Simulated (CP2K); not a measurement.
# PM3 run of BSiH2O3F3 (SMILES OB(O)O[Si](F)(F)F), part 2 of 2

CP2K 2026.2. Earlier steps stand in the parts before.

## Step 3: The distorted shape

gas.inp reads:

```
&GLOBAL
  PROJECT gas
  RUN_TYPE ENERGY_FORCE
  PRINT_LEVEL MEDIUM
&END GLOBAL

&FORCE_EVAL
  METHOD Quickstep
  &DFT
    &QS
      METHOD PM3
      EPS_DEFAULT 1.0E-10
      &SE
        &COULOMB
          CUTOFF [angstrom] 50
          RC_RANGE [angstrom] 0
        &END COULOMB
        &EXCHANGE
          CUTOFF [angstrom] 50
          RC_RANGE [angstrom] 0
        &END EXCHANGE
      &END SE
    &END QS
    &POISSON
      PERIODIC NONE
      POISSON_SOLVER ANALYTIC
    &END POISSON
    &SCF
      SCF_GUESS ATOMIC
      EPS_SCF 1.0E-06
      MAX_SCF 150
      &DIAGONALIZATION
        ALGORITHM STANDARD
      &END DIAGONALIZATION
      &MIXING
        METHOD DIRECT_P_MIXING
        ALPHA 0.4
      &END MIXING
    &END SCF
    &PRINT
      &MOMENTS
        PERIODIC F
        REFERENCE COM
        MAX_MOMENT 1
      &END MOMENTS
      &MO ON
        ENERGIES T
        OCCUPATION_NUMBERS T
        NDIGITS 6
        &EACH
          QS_SCF 0
        &END EACH
        ADD_LAST NUMERIC
      &END MO
      &HIRSHFELD OFF
      &END HIRSHFELD
    &END PRINT
  &END DFT
  &SUBSYS
    &CELL
      ABC 10.6 12.8 11.5
      PERIODIC NONE
    &END CELL
    &COORD
      O      0.105826     1.502304    -1.612278
      B     -0.590278     0.889034    -0.408025
      O     -0.994933     1.741246     0.769097
      O     -1.014982    -0.435595    -0.548482
      Si     0.119949    -1.429191     0.115260
      F      0.256147    -1.053942     1.852580
      F      1.594821    -1.277484    -0.654543
      F     -0.250561    -3.060734    -0.011769
      H      1.145539     1.441329    -1.238784
      H     -0.148445     1.594492     1.492800
    &END COORD
    &TOPOLOGY
      &CENTER_COORDINATES
      &END CENTER_COORDINATES
    &END TOPOLOGY
  &END SUBSYS
  &PRINT
    &FORCES ON
    &END FORCES
  &END PRINT
&END FORCE_EVAL
```

Run with:

```
$ OMP_NUM_THREADS=1 cp2k.psmp -i gas.inp > gas.out 2>&1
```

Log:

```text
CP2K| version string:                                       CP2K version 2026.2
 CP2K| Input file name                                                   gas.inp

 GLOBAL| Basis set file name                                           BASIS_SET
 GLOBAL| Potential file name                                           POTENTIAL
 GLOBAL| Coordinate file name                                      __STD_INPUT__
 GLOBAL| Method name                                                        CP2K
 GLOBAL| Project name                                                        gas
 GLOBAL| Run type                                                   ENERGY_FORCE
 GLOBAL| FFT library                                                       FFTW3
 GLOBAL| Diagonalization library                                       ScaLAPACK
 GLOBAL| Global print level                                               MEDIUM
 GLOBAL| Total number of message passing processes                             1
 GLOBAL| Number of threads for this process                                    1
 GLOBAL| CPU model name                                                  UNKNOWN

 CELL| Volume [angstrom^3]:                                          1560.320000
 CELL| Vector a [angstrom]:      10.600     0.000     0.000   |a| =    10.600000
 CELL| Vector b [angstrom]:       0.000    12.800     0.000   |b| =    12.800000
 CELL| Vector c [angstrom]:       0.000     0.000    11.500   |c| =    11.500000
 CELL| Angle (b,c), alpha [degree]:                                    90.000000
 CELL| Angle (a,c), beta  [degree]:                                    90.000000
 CELL| Angle (a,b), gamma [degree]:                                    90.000000
 CELL| Numerically orthorhombic:                                             YES
 CELL| Periodicity                                                          NONE

 GENERATE|  Preliminary Number of Bonds generated:                             0
 GENERATE|  Achieved consistency in connectivity generation.

                                   2008 - 2015

 SEMIEMPIRICAL|                             Coulomb Integral cutoff/taper values
 SEMIEMPIRICAL| Cutoff [a.u.]                                             94.486
 SEMIEMPIRICAL| Taper  [a.u.]                                             94.486
 SEMIEMPIRICAL| Range  [a.u.]                                              0.000

 SEMIEMPIRICAL|                            Exchange Integral cutoff/taper values
 SEMIEMPIRICAL| Cutoff [a.u.]                                             94.486
 SEMIEMPIRICAL| Taper  [a.u.]                                             94.486
 SEMIEMPIRICAL| Range  [a.u.]                                              0.000

 ATOMIC KIND INFORMATION

  1. Atomic kind: O                                     Number of atoms:       3

     Orbital Basis Set                                             Oxygen_STO-6G

       Number of orbital shell sets:                                           2
       Number of orbital shells:                                               2
       Number of primitive Cartesian functions:                               12
       Number of Cartesian basis functions:                                    4
       Number of spherical basis functions:                                    4
       Norm type:                                                              2

     AE Potential information for                                         Oxygen
       Gaussian exponent of the core charge distribution:               3.753049
       Electronic configuration (s p d ...):                       2   4   0   0

  2. Atomic kind: B                                     Number of atoms:       1

     Orbital Basis Set                                              Boron_STO-6G

       Number of orbital shell sets:                                           2
       Number of orbital shells:                                               2
       Number of primitive Cartesian functions:                               12
       Number of Cartesian basis functions:                                    4
       Number of spherical basis functions:                                    4
       Norm type:                                                              2

     AE Potential information for                                          Boron
       Gaussian exponent of the core charge distribution:               2.974420
       Electronic configuration (s p d ...):                       2   1   0   0

  3. Atomic kind: Si                                    Number of atoms:       1

     Orbital Basis Set                                            Silicon_STO-6G

       Number of orbital shell sets:                                           2
       Number of orbital shells:                                               2
       Number of primitive Cartesian functions:                               12
       Number of Cartesian basis functions:                                    4
       Number of spherical basis functions:                                    4
       Norm type:                                                              2

     AE Potential information for                                        Silicon
       Gaussian exponent of the core charge distribution:               1.623245
       Electronic configuration (s p d ...):                       2   2   0   0

  4. Atomic kind: F                                     Number of atoms:       3

     Orbital Basis Set                                           Fluorine_STO-6G

       Number of orbital shell sets:                                           2
       Number of orbital shells:                                               2
       Number of primitive Cartesian functions:                               12
       Number of Cartesian basis functions:                                    4
       Number of spherical basis functions:                                    4
       Norm type:                                                              2

     AE Potential information for                                       Fluorine
       Gaussian exponent of the core charge distribution:               3.858025
       Electronic configuration (s p d ...):                       2   5   0   0

  5. Atomic kind: H                                     Number of atoms:       2

     Orbital Basis Set                                           Hydrogen_STO-6G

       Number of orbital shell sets:                                           1
       Number of orbital shells:                                               1
       Number of primitive Cartesian functions:                                6
       Number of Cartesian basis functions:                                    1
       Number of spherical basis functions:                                    1
       Norm type:                                                              2

     AE Potential information for                                       Hydrogen
       Gaussian exponent of the core charge distribution:              12.500000
       Electronic configuration (s p d ...):                       1   0   0   0

 MOLECULE KIND INFORMATION

 All atoms are their own molecule, skipping detailed information

 TOTAL NUMBERS AND MAXIMUM NUMBERS

  Total number of            - Atomic kinds:                                   5
                             - Atoms:                                         10
                             - Shell sets:                                    18
                             - Shells:                                        18
                             - Primitive Cartesian functions:                108
                             - Cartesian basis functions:                     34
                             - Spherical basis functions:                     34

  Maximum angular momentum of the orbital basis functions:                     1

 MODULE QUICKSTEP: ATOMIC COORDINATES IN ANGSTROM

   Atom Kind Element         X             Y             Z       Z(eff)     Mass
      1    1 O     8      5.115907      8.562048      4.017571   6.0000  15.9994
      2    2 B     5      4.419803      7.948778      5.221824   3.0000  10.8110
      3    1 O     8      4.015148      8.800990      6.398946   6.0000  15.9994
[... 6 lines of this table left out ...]
     10    5 H     1      4.861636      8.654236      7.122649   1.0000   1.0079

 SCF PARAMETERS         Density guess:                                    ATOMIC
                        --------------------------------------------------------
                        max_scf:                                             150
                        max_scf_history:                                       0
                        max_diis:                                              4
                        --------------------------------------------------------
                        eps_scf:                                        1.00E-06
                        eps_scf_history:                                0.00E+00
                        eps_diis:                                       1.00E-01
                        eps_eigval:                                     1.00E-05
                        --------------------------------------------------------
                        level_shift [a.u.]:                             0.000000
                        --------------------------------------------------------
                        Mixing method:                           DIRECT_P_MIXING
                        --------------------------------------------------------
                        No outer SCF

 PW_GRID| Information for grid number                                          1
 PW_GRID| Cutoff [a.u.]                                                      1.0
 PW_GRID| spherical cutoff:                                                   NO
 PW_GRID|   Bounds   1             -4       4                Points:           9
 PW_GRID|   Bounds   2             -6       5                Points:          12
 PW_GRID|   Bounds   3             -4       4                Points:           9
 PW_GRID| Volume element (a.u.^3)   10.83         Volume (a.u.^3)     10529.5614
 PW_GRID| Grid span                                                    FULLSPACE

 POISSON| Solver                                                        ANALYTIC
 POISSON| Periodicity                                                       NONE

 Extrapolation method: initial_guess

 Number of electrons:                                                         48
 Number of occupied orbitals:                                                 24
 Number of molecular orbitals:                                                24

 Number of orbital functions:                                                 34
 Number of independent orbital functions:                                     34

 SCF WAVEFUNCTION OPTIMIZATION

  Step     Update method      Time    Convergence         Total energy    Change
  ------------------------------------------------------------------------------
     1 P_Mix/Diag. 0.40E+00    0.0     0.75176246       -80.1704134570 -8.02E+01
     2 P_Mix/Diag. 0.40E+00    0.0     0.50113914       -82.6152723056 -2.44E+00
     3 P_Mix/Diag. 0.40E+00    0.0     0.32421372       -84.2795602552 -1.66E+00
     4 P_Mix/Diag. 0.40E+00    0.0     0.20748738       -85.3690663645 -1.09E+00
     5 P_Mix/Diag. 0.40E+00    0.0     0.13233273       -86.0636711992 -6.95E-01
     6 P_Mix/Diag. 0.40E+00    0.0     0.08443308       -86.4987519517 -4.35E-01
     7 DIIS/Diag.  0.89E-02    0.0     0.09100169       -86.7680757024 -2.69E-01
     8 DIIS/Diag.  0.78E-03    0.0     0.00626653       -87.1904901859 -4.22E-01
     9 DIIS/Diag.  0.31E-02    0.0     0.00584363       -87.1903871099  1.03E-04
    10 DIIS/Diag.  0.13E-02    0.0     0.00281057       -87.1904872925 -1.00E-04
    11 DIIS/Diag.  0.12E-03    0.0     0.00044481       -87.1905047774 -1.75E-05
    12 DIIS/Diag.  0.11E-04    0.0     0.00003292       -87.1905050313 -2.54E-07
    13 DIIS/Diag.  0.62E-05    0.0     0.00002386       -87.1905050342 -2.91E-09
    14 DIIS/Diag.  0.19E-05    0.0     0.00000858       -87.1905050349 -6.57E-10
    15 DIIS/Diag.  0.32E-06    0.0     0.00000121       -87.1905050349 -5.29E-11
    16 DIIS/Diag.  0.14E-06    0.0     0.00000024       -87.1905050349 -2.30E-12

  *** SCF run converged in    16 steps ***

  Core-core repulsion energy [eV]:                           4685.32161915177767
  Core Hamiltonian energy [eV]:                             -4083.42370709706711
  Two-electron integral energy [eV]:                        -5948.94442641503065
  Electronic energy [eV]:                                   -7057.89592030458243

  Total energy [eV]:                                        -2372.57430115280522

  Atomic reference energy [eV]:                              2351.93188265715071
  Heat of formation [kcal/mol]:                              -476.02551680053193

 MO| EIGENVALUES AND OCCUPATION NUMBERS
 MO|
 MO|  Index      Eigenvalue [a.u.]        Eigenvalue [eV]             Occupation
 MO|      1              -1.357800             -36.947613               2.000000
 MO|      2              -1.249934             -34.012446               2.000000
 MO|      3              -1.216637             -33.106384               2.000000
[... 20 lines of this table left out ...]
 MO|     24              -0.440601             -11.989370               2.000000
 MO| Sum:                                                              48.000000
 MO| E(Fermi):           -0.440601 a.u.        -11.989370 eV

 POPULATION ANALYSIS

  # Atom   Element   Kind        Atomic population                    Net charge
       1      O         1                 6.449575                     -0.449575
       3      O         1                 6.460883                     -0.460883
       4      O         1                 6.552144                     -0.552144
[... 6 lines of this table left out ...]
      10      H         5                 0.811126                      0.188874
 # Total charge                          48.000000                      0.000000

 SE_DIPOLE| Dipole type                                             non-periodic
 SE_DIPOLE| Moment [a.u.]          -0.85023374       0.26959815      -0.39644867
 SE_DIPOLE| Moment [Debye]         -2.16107839       0.68525008      -1.00767190
 SE_DIPOLE| Derivative [a.u.]       0.00000000       0.00000000       0.00000000

 ENERGY| Total FORCE_EVAL ( QS ) energy [hartree]            -87.190505034942021

 FORCES| Atomic forces [hartree/bohr]
 FORCES|   Atom     x               y               z               |f|
 FORCES|      1  7.71355157E-02 -2.41500090E-02  7.57221512E-02   1.10756286E-01
 FORCES|      2 -7.42221068E-03  4.89897931E-02 -1.57206062E-02   5.19829443E-02
 FORCES|      3  9.42022777E-02 -3.78147189E-02  3.54508305E-02   1.07521084E-01
[... 7 lines of this table left out ...]
 FORCES| Sum    -1.02695630E-15 -2.16493490E-15 -2.23432384E-15
 FORCES| Total atomic force                                       3.27624562E-15

 MEMORY| Estimated peak process memory [MiB]                                 138

 -------------------------------------------------------------------------------
 ----                             MULTIGRID INFO                            ----
 -------------------------------------------------------------------------------
 total grid count     :          2970              cutoff [a.u.]            1.00

 -------------------------------------------------------------------------------
 -                                                                             -
 -                                T I M I N G                                  -
 -                                                                             -
 -------------------------------------------------------------------------------
 SUBROUTINE                       CALLS  ASD         SELF TIME        TOTAL TIME
                                MAXIMUM       AVERAGE  MAXIMUM  AVERAGE  MAXIMUM
 CP2K                                 1  1.0    0.004    0.004    0.047    0.047
 qs_forces                            1  2.0    0.000    0.000    0.037    0.037
 qs_energies                          1  3.0    0.000    0.000    0.033    0.033
 scf_env_do_scf                       1  4.0    0.000    0.000    0.031    0.031
 scf_env_do_scf_inner_loop           16  5.0    0.001    0.001    0.031    0.031
 qs_scf_new_mos                      16  6.0    0.000    0.000    0.020    0.020
 calculate_dm_sparse                 16  7.0    0.000    0.000    0.010    0.010
 cp_dbcsr_plus_fm_fm_t               16  8.0    0.000    0.000    0.010    0.010
 rebuild_ks_matrix                   17  6.8    0.000    0.000    0.009    0.009
 build_se_fock_matrix                17  7.8    0.000    0.000    0.009    0.009
 qs_ks_update_qs_env                 16  6.0    0.000    0.000    0.008    0.008
 dbcsr_multiply_generic              16  9.0    0.001    0.001    0.008    0.008
 build_fock_matrix_coulomb           17  8.8    0.003    0.003    0.006    0.006
 qs_init_subsys                       1  2.0    0.001    0.001    0.005    0.005
 eigensolver_simple                  16  7.0    0.001    0.001    0.004    0.004
 -------------------------------------------------------------------------------

 -------------------------------------------------------------------------------
```

It took 0.42 s on 1 thread of Arm Neoverse N1, shared host; peak memory 0.14 GiB.

## Step 4: What came out

This closing draws on all 2 parts.

Level: PM3.

```
                                                  quantity            value
                                 first shape: total energy     -87.24635 Eh
                                first shape: dipole moment           2.41 D
                                  first shape: HOMO energy        -11.99 eV
    first shape: heat of formation at this unrelaxed shape  -511.1 kcal/mol
                     first shape: largest force on an atom       3.982 eV/Å
                             distorted shape: total energy     -87.19051 Eh
                            distorted shape: dipole moment           2.48 D
                              distorted shape: HOMO energy        -11.99 eV
distorted shape: heat of formation at this unrelaxed shape  -476.0 kcal/mol
                 distorted shape: largest force on an atom       5.695 eV/Å
                    energy change with the atoms displaced         1.520 eV
```

What this shows: With the atoms displaced the energy rises by 1.52 eV (35 kcal/mol). The first shape isn't relaxed at this level, so the change isn't measured from a minimum. The largest force (first shape) is 3.98 eV/Å: the shape isn't a stationary point for this species at this level.
